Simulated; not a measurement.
# CuSn4: a trial structure relaxed, part 2 of 3

Aim: relax a trial structure of CuSn4 and see where it ends.

DFT PBE, scalar-relativistic, plane waves, PAW. The steps go on from the part before.

### 3 Coarse relaxation

input.yaml, as its differences from that of step 2:

```diff
@@ -29 +29,6 @@
   eigenvalues: true
+relax:
+  adjacent_minimum: "off"
+  f_tol: 0.04
+  max_steps: 70
+  cell: { stress_tol: 0.4 }
```

Started as:

```sh
> dft run input.yaml --threads 1 --pin off --max-ram 2560MiB --backend cpu --events-out ev --progress --plain --runs-dir out
```

Standard output:

```text
Warning: RAYON_NUM_THREADS=1 ignored (pool sized by the plan → 1); use --threads N
Engine: dft, aarch64-unknown-linux-gnu
Pseudopotentials: kind: paw
Pseudopotential: Cu, paw, valence charge 19, recommended cutoff 420 eV (normal), Cu.paw
Pseudopotential: Sn, paw, valence charge 14, recommended cutoff 420 eV (normal), Sn.paw
Functional definition: PBE
  parameter kappa = 0.804
  parameter beta = 0.06672455060314922
  exchange = pbe_x(kappa = kappa, mu = beta*pi^2/3)
  correlation = pbe_c(beta = beta)
Crystal: 10 atoms, lattice volume = 250.124 Å³
Basis set: ecut = 420 eV, 4813 PW (Γ), exchange–correlation on 48×48×400 points (8 copies of the dense FFT grid, shifted against one another)
Bands: 90, of which v1, the nominal top of the filled ones, is band 75 counted from 1 (74 counted from 0)
Symmetry: 24 space group operations
Space group: P63/mmc (ITA 194), of the structure as read, at distance tolerance 6.3e-5 Å
k-points: 7 of 36
Non-local potential: Cu, projectors of the file, l = 0: 3, l = 1: 2, l = 2: 3, l = 3: 1
Non-local potential: Sn, projectors of the file, l = 0: 2, l = 1: 2, l = 2: 2, l = 3: 2
PAW form: soft (Blöchl's): semilocal exchange-correlation on the pseudo side does not see the compensation charge
PAW one-centre angular grid: Cu, 590 points (default); XC on 64 Gauss nodes
PAW one-centre angular grid: Sn, 590 points (default); XC on 64 Gauss nodes
Initial density: superposition of atomic densities (neutral atoms: chi_scale 0, normalization atom), corrected by the library's trained network
Initial wavefunctions: pseudopotential atomic-orbital guess
Functional: x = pbe(κ = 0.804, μ = 0.2195149727645171), c = pbe(β = 0.06672455060314922)
SCF iter   1: F=—  HF=-61440.884561 eV  |F-HF|=—  |Δ(HF+E_count)|=         —  Δρ=5.91e-3  dr2=1.65e0  ethr=1.77e-3  ⟨swp⟩=6.7  Hψ=2443  notcnv=0  defer=7
preconditioner: auto → Kerker (q_TF=auto, 2.505 Å⁻¹)  [metal: Δε(μ)=0.039 eV  Ē_g=17.368 eV  σ=0.100 eV  W_gap=0.21  n_scr=76 (ndim 8)  ℏωp=27.2 eV  f_vac=0.000  D(μ)=6.86/eV (n_scr^D=20)]
SCF iter   2: F=—  HF=-61440.846888 eV  |F-HF|=—  |Δ(HF+E_count)|=   3.77e-2  Δρ=6.21e-3  dr2=6.89e-1  ethr=1.10e-3  ⟨swp⟩=2.0  Hψ=755  notcnv=0  defer=14
SCF iter   3: F=—  HF=-61440.812170 eV  |F-HF|=—  |Δ(HF+E_count)|=   3.47e-2  Δρ=2.17e-3  dr2=4.21e-1  ethr=4.60e-4  ⟨swp⟩=2.0  Hψ=694  notcnv=0  defer=16
SCF iter   4: F=—  HF=-61440.789069 eV  |F-HF|=—  |Δ(HF+E_count)|=   2.31e-2  Δρ=2.12e-3  dr2=1.77e-2  ethr=2.81e-4  ⟨swp⟩=1.9  Hψ=599  notcnv=0  defer=16
SCF iter   5: F=—  HF=-61440.787057 eV  |F-HF|=—  |Δ(HF+E_count)|=   2.01e-3  Δρ=6.43e-4  dr2=5.74e-3  ethr=1.18e-5  ⟨swp⟩=1.6  Hψ=743  notcnv=0  defer=25
SCF iter   6: F=—  HF=-61440.786778 eV  |F-HF|=—  |Δ(HF+E_count)|=   2.80e-4  Δρ=2.04e-4  dr2=2.64e-4  ethr=3.82e-6  ⟨swp⟩=1.7  Hψ=600  notcnv=0  defer=25
SCF iter   7: F=—  HF=-61440.786791 eV  |F-HF|=—  |Δ(HF+E_count)|=   1.31e-5  Δρ=7.81e-5  dr2=4.14e-5  ethr=1.76e-7  ⟨swp⟩=2.0  Hψ=686  notcnv=0  defer=25
SCF iter   8: F=—  HF=-61440.786618 eV  |F-HF|=—  |Δ(HF+E_count)|=   1.73e-4  Δρ=1.76e-5  dr2=2.38e-6  ethr=2.76e-8  ⟨swp⟩=2.0  Hψ=657  notcnv=0  defer=25
SCF iter   9: F=—  HF=-61440.786618 eV  |F-HF|=—  |Δ(HF+E_count)|=   2.06e-9  Δρ=7.13e-6  dr2=3.16e-7  ethr=1.59e-9  ⟨swp⟩=3.0  Hψ=1115  notcnv=0  defer=25
SCF iter  10: F=-61440.786618 eV  HF=-61440.786618 eV  |F-HF|=1.17e-8  |Δ(HF+E_count)|=   2.63e-8  Δρ=2.32e-6  dr2=2.33e-8  ethr=6.67e-11  ⟨swp⟩=11.3  Hψ=2849  notcnv=0
SCF 1 converged in 10 iterations: F = -61440.786618 eV  dr2 = 2.33e-8
relax step   1: F+E_penalty+E_count = -61440.78661819 eV  Δ(F+E_penalty+E_count) = +0.000e0 eV  max|allowed force component| = 9.938e-1 eV/Å  Δτ_max = 0.0000 Å  P = +1.783 GPa  Ω = 250.124 Å³  (10 SCF iters, dr2 threshold 1.00e-7 eV, accepted)
Crystal: 10 atoms, lattice volume = 256.990 Å³
Basis set: ecut = 420 eV, 5089 PW (Γ), exchange–correlation on 48×48×400 points (8 copies of the dense FFT grid, shifted against one another)
Initial density: handed on by an earlier stage of this run
Initial wavefunctions: those handed on with the density
iter 1 solved again at ethr=2.39e-5 eV; its pass at ethr=3.10e-3 eV (dr2=3.59e-2 eV) is discarded
SCF iter   1: F=—  HF=-61441.617549 eV  |F-HF|=—  |Δ(HF+E_count)|=         —  Δρ=4.40e-3  dr2=3.73e-2  ethr=2.39e-5  ⟨swp⟩=2.1  Hψ=3172  notcnv=0
preconditioner: auto → Kerker (q_TF=auto, 2.494 Å⁻¹)  [metal: Δε(μ)=0.084 eV  Ē_g=17.268 eV  σ=0.100 eV  W_gap=0.42  n_scr=76 (ndim 8)  ℏωp=26.8 eV  f_vac=0.000  D(μ)=4.76/eV (n_scr^D=16)]
SCF iter   2: F=—  HF=-61441.615233 eV  |F-HF|=—  |Δ(HF+E_count)|=   2.32e-3  Δρ=2.28e-3  dr2=1.53e-2  ethr=2.39e-5  ⟨swp⟩=2.0  Hψ=699  notcnv=0
SCF iter   3: F=—  HF=-61441.615273 eV  |F-HF|=—  |Δ(HF+E_count)|=   4.02e-5  Δρ=1.43e-3  dr2=5.53e-3  ethr=1.02e-5  ⟨swp⟩=2.0  Hψ=717  notcnv=0
SCF iter   4: F=—  HF=-61441.614658 eV  |F-HF|=—  |Δ(HF+E_count)|=   6.15e-4  Δρ=4.32e-4  dr2=1.71e-3  ethr=3.68e-6  ⟨swp⟩=2.0  Hψ=1141  notcnv=0
SCF iter   5: F=—  HF=-61441.614578 eV  |F-HF|=—  |Δ(HF+E_count)|=   8.09e-5  Δρ=1.71e-4  dr2=2.64e-4  ethr=1.14e-6  ⟨swp⟩=1.1  Hψ=631  notcnv=0
SCF iter   6: F=—  HF=-61441.614415 eV  |F-HF|=—  |Δ(HF+E_count)|=   1.62e-4  Δρ=3.41e-5  dr2=2.96e-5  ethr=1.76e-7  ⟨swp⟩=2.3  Hψ=970  notcnv=0
SCF iter   7: F=—  HF=-61441.614413 eV  |F-HF|=—  |Δ(HF+E_count)|=   1.61e-6  Δρ=1.64e-5  dr2=2.41e-6  ethr=1.98e-8  ⟨swp⟩=2.0  Hψ=686  notcnv=0
SCF iter   8: F=-61441.614413 eV  HF=-61441.614414 eV  |F-HF|=2.95e-7  |Δ(HF+E_count)|=   5.39e-8  Δρ=5.88e-6  dr2=3.91e-7  ethr=6.67e-10  ⟨swp⟩=7.9  Hψ=2530  notcnv=0
the search or the solves at the SCF's close seem to have found levels that the self-consistency loop had missed (the run counts 2). By its estimate they hold under 1e-12 electrons; where the run keeps them, the occupations were computed again with them
SCF 2 converged in 8 iterations: F = -61441.614413 eV  dr2 = 3.91e-7
relax step   2: F+E_penalty+E_count = -61441.61441325 eV  Δ(F+E_penalty+E_count) = -8.278e-1 eV  max|allowed force component| = 8.342e-1 eV/Å  Δτ_max = 0.1993 Å  P = -1.048 GPa  Ω = 256.990 Å³  energy of the carried Pulay correction = -1.670e-3 eV  (8 SCF iters, dr2 threshold 1.00e-6 eV, accepted)
Crystal: 10 atoms, lattice volume = 250.045 Å³
Basis set: ecut = 420 eV, 4931 PW (Γ), exchange–correlation on 48×48×400 points (8 copies of the dense FFT grid, shifted against one another)
iter 1 solved again at ethr=1.36e-4 eV; its pass at ethr=3.10e-3 eV (dr2=2.04e-1 eV) is discarded
SCF iter   1: F=—  HF=-61442.406745 eV  |F-HF|=—  |Δ(HF+E_count)|=         —  Δρ=1.12e-2  dr2=2.08e-1  ethr=1.36e-4  ⟨swp⟩=1.9  Hψ=3140  notcnv=0
preconditioner: auto → Resta (q_TF=auto, 2.506 Å⁻¹)  ε∞=3.5  [insulator: Δε(μ)=0.124 eV  Ē_g=17.344 eV  σ=0.100 eV  W_gap=0.53  n_scr=76 (ndim 8)  ℏωp=27.2 eV  f_vac=0.000  D(μ)=4.41/eV (n_scr^D=16)  ε∞_Penn≈3.5]
SCF iter   2: F=—  HF=-61442.382586 eV  |F-HF|=—  |Δ(HF+E_count)|=   2.42e-2  Δρ=2.58e-3  dr2=4.38e-2  ethr=1.36e-4  ⟨swp⟩=2.3  Hψ=877  notcnv=0
SCF iter   3: F=—  HF=-61442.376645 eV  |F-HF|=—  |Δ(HF+E_count)|=   5.94e-3  Δρ=2.28e-3  dr2=1.20e-2  ethr=2.92e-5  ⟨swp⟩=2.0  Hψ=1100  notcnv=0  defer=1
SCF iter   4: F=—  HF=-61442.375387 eV  |F-HF|=—  |Δ(HF+E_count)|=   1.26e-3  Δρ=1.13e-3  dr2=2.47e-3  ethr=8.01e-6  ⟨swp⟩=1.4  Hψ=653  notcnv=0  defer=1
SCF iter   5: F=—  HF=-61442.375143 eV  |F-HF|=—  |Δ(HF+E_count)|=   2.44e-4  Δρ=2.13e-4  dr2=9.54e-5  ethr=1.65e-6  ⟨swp⟩=2.0  Hψ=698  notcnv=0  defer=1
SCF iter   6: F=—  HF=-61442.375050 eV  |F-HF|=—  |Δ(HF+E_count)|=   9.29e-5  Δρ=3.95e-5  dr2=6.25e-6  ethr=6.36e-8  ⟨swp⟩=2.0  Hψ=861  notcnv=0  defer=1
SCF iter   7: F=-61442.375050 eV  HF=-61442.375050 eV  |F-HF|=2.77e-7  |Δ(HF+E_count)|=   1.79e-7  Δρ=9.59e-6  dr2=5.74e-7  ethr=6.67e-10  ⟨swp⟩=10.1  Hψ=3218  notcnv=0
the search or the solves at the SCF's close seem to have found levels that the self-consistency loop had missed (the run counts 3). By its estimate they hold under 1e-12 electrons; where the run keeps them, the occupations were computed again with them
SCF 3 converged in 7 iterations: F = -61442.375050 eV  dr2 = 5.74e-7
relax step   3: F+E_penalty+E_count = -61442.37504970 eV  Δ(F+E_penalty+E_count) = -7.606e-1 eV  max|allowed force component| = 7.106e-1 eV/Å  Δτ_max = 0.1950 Å  P = -0.599 GPa  Ω = 250.045 Å³  energy of the carried Pulay correction = +1.949e-5 eV  (7 SCF iters, dr2 threshold 1.00e-6 eV, accepted)
[... 12 lines left out ...]
relax step   4: F+E_penalty+E_count = -61442.80990772 eV  Δ(F+E_penalty+E_count) = -4.349e-1 eV  max|allowed force component| = 2.180e-1 eV/Å  Δτ_max = 0.1972 Å  P = +0.933 GPa  Ω = 244.363 Å³  energy of the carried Pulay correction = +1.437e-3 eV  (7 SCF iters, dr2 threshold 1.00e-6 eV, accepted)
[... 11 lines left out ...]
relax step   5: F+E_penalty+E_count = -61442.84974866 eV  Δ(F+E_penalty+E_count) = -3.984e-2 eV  max|allowed force component| = 1.658e-1 eV/Å  Δτ_max = 0.1059 Å  P = -0.097 GPa  Ω = 252.093 Å³  energy of the carried Pulay correction = -4.837e-4 eV  (6 SCF iters, dr2 threshold 1.00e-6 eV, accepted)
[... 10 lines left out ...]
relax step   6: F+E_penalty+E_count = -61442.86332155 eV  Δ(F+E_penalty+E_count) = -1.357e-2 eV  max|allowed force component| = 6.971e-2 eV/Å  Δτ_max = 0.0637 Å  P = +0.010 GPa  Ω = 252.689 Å³  energy of the carried Pulay correction = -6.292e-4 eV  (6 SCF iters, dr2 threshold 1.00e-6 eV, accepted)
[... 11 lines left out ...]
relax step   7: F+E_penalty+E_count = -61442.86900522 eV  Δ(F+E_penalty+E_count) = -5.684e-3 eV  max|allowed force component| = 1.965e-2 eV/Å  Δτ_max = 0.0279 Å  P = +0.041 GPa  Ω = 251.004 Å³  energy of the carried Pulay correction = -2.165e-4 eV  (6 SCF iters, dr2 threshold 3.04e-7 eV, accepted)
Basis set: ecut = 420 eV, 4989 PW (Γ), exchange–correlation on 48×48×384 points (8 copies of the dense FFT grid, shifted against one another)
Initial wavefunctions: pseudopotential atomic-orbital guess (no wavefunctions were taken with the density)
iter 1 solved again at ethr=1.28e-7 eV; its pass at ethr=3.10e-3 eV (dr2=1.92e-4 eV) is discarded
SCF iter   1: F=—  HF=-61442.868122 eV  |F-HF|=—  |Δ(HF+E_count)|=         —  Δρ=3.02e-4  dr2=6.04e-6  ethr=1.28e-7  ⟨swp⟩=3.4  Hψ=4074  notcnv=0
preconditioner: auto → Resta (q_TF=auto, 2.504 Å⁻¹)  ε∞=3.4  [insulator: Δε(μ)=0.193 eV  Ē_g=17.393 eV  σ=0.100 eV  W_gap=0.66  n_scr=76 (ndim 8)  ℏωp=27.1 eV  f_vac=0.000  D(μ)=2.03/eV (n_scr^D=10)  ε∞_Penn≈3.4]
SCF iter   2: F=—  HF=-61442.869009 eV  |F-HF|=—  |Δ(HF+E_count)|=   8.87e-4  Δρ=1.54e-4  dr2=2.17e-6  ethr=4.03e-9  ⟨swp⟩=2.1  Hψ=832  notcnv=0
SCF iter   3: F=—  HF=-61442.869323 eV  |F-HF|=—  |Δ(HF+E_count)|=   3.14e-4  Δρ=2.95e-5  dr2=1.88e-6  ethr=1.44e-9  ⟨swp⟩=2.1  Hψ=1152  notcnv=0
iter 4 did not close the SCF: its close was put off for the readings that it lacked (scf_convergence_deferred on its scf_iter line)
SCF iter   4: F=-61442.869326 eV  HF=-61442.869326 eV  |F-HF|=8.27e-9  |Δ(HF+E_count)|=   2.89e-6  Δρ=2.01e-6  dr2=5.63e-9  ethr=1.25e-9  ⟨swp⟩=2.0  Hψ=762  notcnv=0
iter 5 did not close the SCF: its close was put off for the readings that it lacked (scf_convergence_deferred on its scf_iter line)
SCF iter   5: F=-61442.869326 eV  HF=-61442.869326 eV  |F-HF|=4.50e-9  |Δ(HF+E_count)|=   5.60e-9  Δρ=8.58e-7  dr2=8.73e-10  ethr=3.75e-12  ⟨swp⟩=2.0  Hψ=1156  notcnv=0
SCF iter   6: F=-61442.869326 eV  HF=-61442.869326 eV  |F-HF|=2.18e-11  |Δ(HF+E_count)|=   4.47e-9  Δρ=3.35e-7  dr2=2.63e-10  ethr=1.00e-12  ⟨swp⟩=3.3  Hψ=2182  notcnv=0
SCF 8 converged in 6 iterations: F = -61442.869326 eV  dr2 = 2.63e-10
relax step   8: F+E_penalty+E_count = -61442.86932623 eV  Δ(F+E_penalty+E_count) = -3.210e-4 eV  max|allowed force component| = 1.961e-2 eV/Å  Δτ_max = 0.0000 Å  P = +0.039 GPa  Ω = 251.004 Å³  stress off target by 5.19e-2 GPa  SCF on the basis re-selected at this cell (its energy is not comparable with the rows above)  (6 SCF iters)
basis re-selected at this cell: Δ(F+E_penalty+E_count) = -3.210e-4 eV, ΔP = -0.002 GPa vs the last step (what re-selecting the basis moved, of the pressure what is left beyond the Pulay correction that the steps carried, after the strain that the cell walked since its last selection, with what the two solves' SCF thresholds leave and, on support functions, any second-order correction that the steps lacked; it is no measure of the basis error at this ecutwfc). The dense FFT grid was sized anew with the basis: this SCF ran on 24×24×192 points, the steps before it on 24×24×200, so part of this shift can come from that change (see relax.cell in the input reference). This SCF's stress stands 5.19e-2 GPa from its target on what of the cell is left free (relax.cell.stress_tol is 4.00e-1 GPa) and its largest allowed force component is 1.96e-2 eV/Å (relax.f_tol is 4.00e-2 eV/Å): within both
SCF converged after 6 iterations
Free energy (F): -61442.869326 eV
Harris-Foulkes:  -61442.869326 eV  (|F-HF|=2.18e-11)
Internal energy: -61442.859189 eV  (E = F + TS)
E sigma→0 (E₀):  -61442.864258 eV
Entropy (-TS):   -0.010137 eV (-1.014 meV/atom)
Fermi energy:    10.917746 eV
--- Per-component energies (eV) ---
  E_band       = -1595.145604
  E_kinetic    = 2086.553828
  E_local      = -22589.259980  (includes V_loc(G=0)·N_el)
  E_nonlocal   = 528.533888
  E_hartree    = 11561.811635
  E_xc         = -3238.846868
  E_vxc        = -997.264928  (∫ρ·V_xc dr)
  E_paw        = -36415.766841  (= ΣΔE_a)
  E_vpaw       = -3747.330284  (= ΣTr[D̂ρ^β])
  E_aug_tail   = 0.000515  (compensation charges beyond the density's cutoff)
  E_ewald      = -13375.885366
  E_smearing   = -0.010137  (= −TS)
  E_closure    = 0.000000  (closes the sum)
  Σ components = -61442.869326   (vs F -61442.869326, Δ=0.00e0)
--- Forces (eV/Å), atoms counted from 1 ---
  atom   1  Cu    -0.00000000     0.00000000     0.00000000
  atom   2  Cu     0.00000000    -0.00000000     0.00000000
  atom   3  Sn     0.00000000    -0.00000000     0.01961351
  atom   4  Sn     0.00000000    -0.00000000     0.00498919
  atom   5  Sn     0.00000000    -0.00000000    -0.00498919
  atom   6  Sn     0.00000000    -0.00000000    -0.01961351
  atom   7  Sn    -0.00000000     0.00000000    -0.00498919
  atom   8  Sn     0.00000000     0.00000000    -0.01961351
  atom   9  Sn     0.00000000     0.00000000     0.01961351
  atom  10  Sn    -0.00000000     0.00000000     0.00498919
  max |Σ_I F_I| component: 4.39e-17 eV/Å
--- Stress (GPa, compression-positive) ---
        0.051893       0.000000       0.000000
        0.000000       0.051893       0.000000
        0.000000       0.000000       0.012190
  P = ⅓ Tr σ = 0.0387 GPa (0.387 kbar)
--- Band table (eV; the first three rows and the last of 7) ---
  k-point 0: bands = ["-101.7120", "-101.7120", "-59.1898", "-59.1898", "-59.0465", "-59.0465", "-59.0465", "-59.0465", "-10.8718", "-10.8718", "-10.8608", "-10.8608", "-10.8608", "-10.8608", "-10.8588", "-10.8588", "-10.8579", "-10.8579", "-10.8579", "-10.8579", "-10.7264", "-10.7264", "-10.7264", "-10.7264", "-10.7031", "-10.7031", "-10.7031", "-10.7031", "-10.6357", "-10.6357", "-10.6356", "-10.6356", "-10.6354", "-10.6354", "-10.6353", "-10.6353", "-10.6011", "-10.6011", "-10.5928", "-10.5928", "-10.4624", "-10.4624", "-10.4624", "-10.4624", "-10.4612", "-10.4612", "-10.4612", "-10.4612", "-0.0866", "0.0179", "0.1793", "0.5132", "0.6922", "1.0852", "1.7348", "1.9536", "5.4541", "5.9533", "6.7321", "7.5276", "7.8891", "8.1205", "8.1205", "8.1205", "8.1205", "8.1977", "8.1977", "8.1977", "8.1977", "8.3631", "8.7141", "10.2568", "11.6876", "13.0764", "15.2820", "16.8014", "18.4744", "18.4744", "18.5307", "18.5307", "18.7177", "18.7177", "18.9079", "18.9079", "18.9090", "19.0330", "19.0330", "19.2653", "19.2653", "19.3758"]
  k-point 1: bands = ["-101.7120", "-101.7120", "-59.1897", "-59.1897", "-59.0475", "-59.0475", "-59.0468", "-59.0468", "-10.8847", "-10.8847", "-10.8749", "-10.8749", "-10.8304", "-10.8304", "-10.8163", "-10.8163", "-10.8099", "-10.8099", "-10.8075", "-10.8075", "-10.7505", "-10.7505", "-10.7348", "-10.7348", "-10.7291", "-10.7291", "-10.7067", "-10.7067", "-10.6512", "-10.6512", "-10.6507", "-10.6507", "-10.5842", "-10.5841", "-10.5839", "-10.5839", "-10.5618", "-10.5617", "-10.5540", "-10.5539", "-10.4912", "-10.4912", "-10.4888", "-10.4888", "-10.4688", "-10.4688", "-10.4677", "-10.4676", "0.4732", "0.5773", "0.7369", "1.0710", "1.2373", "1.6235", "2.2813", "2.4883", "6.0262", "6.4933", "7.2070", "7.7368", "7.9215", "7.9807", "8.0401", "8.0434", "8.1634", "8.1634", "8.1912", "8.2300", "8.2300", "9.1092", "9.1591", "10.8871", "12.1382", "13.5659", "14.3446", "14.4086", "14.7270", "15.0255", "15.1519", "15.5801", "15.6604", "15.9617", "16.1705", "16.7105", "16.8078", "16.9969", "17.0748", "17.3018", "17.5255", "17.9204"]
  k-point 2: bands = ["-101.7119", "-101.7119", "-59.1895", "-59.1895", "-59.0495", "-59.0495", "-59.0473", "-59.0473", "-10.9264", "-10.9264", "-10.9092", "-10.9092", "-10.8129", "-10.8129", "-10.7933", "-10.7933", "-10.7524", "-10.7524", "-10.7379", "-10.7379", "-10.7226", "-10.7225", "-10.7175", "-10.7175", "-10.7042", "-10.7042", "-10.7028", "-10.7028", "-10.6897", "-10.6895", "-10.6884", "-10.6883", "-10.5475", "-10.5473", "-10.5432", "-10.5431", "-10.4835", "-10.4835", "-10.4834", "-10.4834", "-10.4785", "-10.4784", "-10.4772", "-10.4772", "-10.4766", "-10.4766", "-10.4706", "-10.4705", "2.1559", "2.2608", "2.4042", "2.7378", "2.8694", "3.2290", "3.9149", "4.0841", "7.3747", "7.4952", "7.6114", "7.7060", "7.8948", "7.9009", "8.0915", "8.0915", "8.1108", "8.4677", "8.4677", "8.4816", "9.1850", "9.4290", "9.5472", "9.8943", "10.1993", "10.3032", "10.5562", "10.6689", "11.0805", "11.2042", "11.4813", "12.7343", "13.3796", "14.5341", "14.8990", "14.9211", "15.0588", "15.1695", "15.2437", "15.5074", "15.8416", "16.2684"]
  k-point 6: bands = ["-101.7118", "-101.7118", "-59.1894", "-59.1894", "-59.0493", "-59.0493", "-59.0493", "-59.0493", "-10.8152", "-10.8152", "-10.7998", "-10.7998", "-10.7998", "-10.7998", "-10.7686", "-10.7686", "-10.7682", "-10.7682", "-10.7682", "-10.7682", "-10.7634", "-10.7634", "-10.7597", "-10.7597", "-10.7109", "-10.7109", "-10.7108", "-10.7108", "-10.5522", "-10.5522", "-10.5481", "-10.5481", "-10.5400", "-10.5400", "-10.5397", "-10.5397", "-10.5382", "-10.5380", "-10.5369", "-10.5368", "-10.5339", "-10.5339", "-10.5322", "-10.5322", "-10.4565", "-10.4565", "-10.4481", "-10.4481", "5.5313", "5.5313", "5.7520", "5.7520", "5.9577", "5.9577", "5.9762", "5.9762", "7.1320", "7.1320", "7.3339", "7.3418", "7.6998", "7.7206", "8.2221", "8.2221", "8.2799", "8.2799", "8.2823", "8.2952", "8.6314", "8.6314", "8.8653", "8.9117", "8.9117", "9.1013", "9.2502", "9.2502", "9.2868", "9.2868", "9.3104", "9.7921", "9.9585", "10.2648", "11.5505", "11.5505", "12.7273", "12.7273", "12.7874", "12.7874", "13.9443", "14.1793"]
--- Relaxed structure (7 steps of the walk, 7 accepted, 1 SCFs on fresh bases) ---
  F+E_penalty+E_count = -61442.86932623 eV   max|allowed force component| = 1.961e-2 eV/Å   (the final SCF, on the basis selected at the relaxed cell)
  cell:  # Å, volume = 251.0036 Å³
    - [3.2260418303881377, 0.0, 0.0]
    - [-1.6130209151940689, 2.7938341787873764, 0.0]
    - [0.0, 0.0, 27.8489825182334]
  atoms:
    - { symbol: Cu, position: [0.33333333333333337, 0.6666666666666667, 0.7499999999999999] }
    - { symbol: Cu, position: [0.6666666666666666, 0.33333333333333337, 0.25] }
    - { symbol: Sn, position: [0.33333333333333337, 0.6666666666666667, 0.9458605852567795] }
    - { symbol: Sn, position: [0.33333333333333337, 0.6666666666666667, 0.17334904707146] }
    - { symbol: Sn, position: [0.33333333333333337, 0.6666666666666667, 0.3266509529285399] }
    - { symbol: Sn, position: [0.33333333333333337, 0.6666666666666667, 0.5541394147432203] }
    - { symbol: Sn, position: [0.6666666666666666, 0.33333333333333337, 0.82665095292854] }
    - { symbol: Sn, position: [0.6666666666666666, 0.33333333333333337, 0.05413941474322039] }
    - { symbol: Sn, position: [0.6666666666666666, 0.33333333333333337, 0.4458605852567796] }
    - { symbol: Sn, position: [0.6666666666666666, 0.33333333333333337, 0.6733490470714599] }
```

Run time: 92 s. Hardware: 1 thread of Arm Neoverse V2, shared host; peak memory 0.57 GiB.

Step by step:

```csv
step,E - E(step 1) (eV/cell),largest force component (eV/Å),pressure (GPa),volume (Å³)
1,0.0000,0.9938,1.78,250.12
2,-0.8278,0.8342,-1.05,256.99
3,-1.5884,0.7106,-0.60,250.05
4,-2.0233,0.2180,0.93,244.36
5,-2.0631,0.1658,-0.10,252.09
6,-2.0767,0.0697,0.01,252.69
7,-2.0824,0.0197,0.04,251.00
8,-2.0827,0.0196,0.04,251.00
```

Step 1 is the start. Step 8 repeats the geometry before it on a plane-wave basis chosen anew for that cell, so its energy need not be comparable with the rows above.

|  | before | after | change |
| --- | --- | --- | --- |
| a (Å) | 3.143 | 3.226 | +2.6 % |
| b (Å) | 3.143 | 3.226 | +2.6 % |
| c (Å) | 29.232 | 27.849 | -4.7 % |
| volume (Å³/atom) | 25.01 | 25.10 | +0.4 % |
| shortest distance (Å) | 3.143 | 2.833 | -9.9 % |
| space group (0.01 Å) | P6_3/mmc | P6_3/mmc | same |

Forces and stress were held to the start's 24 operations: a distortion of lower symmetry was not tested.

(Continued in part 3 of 3.)
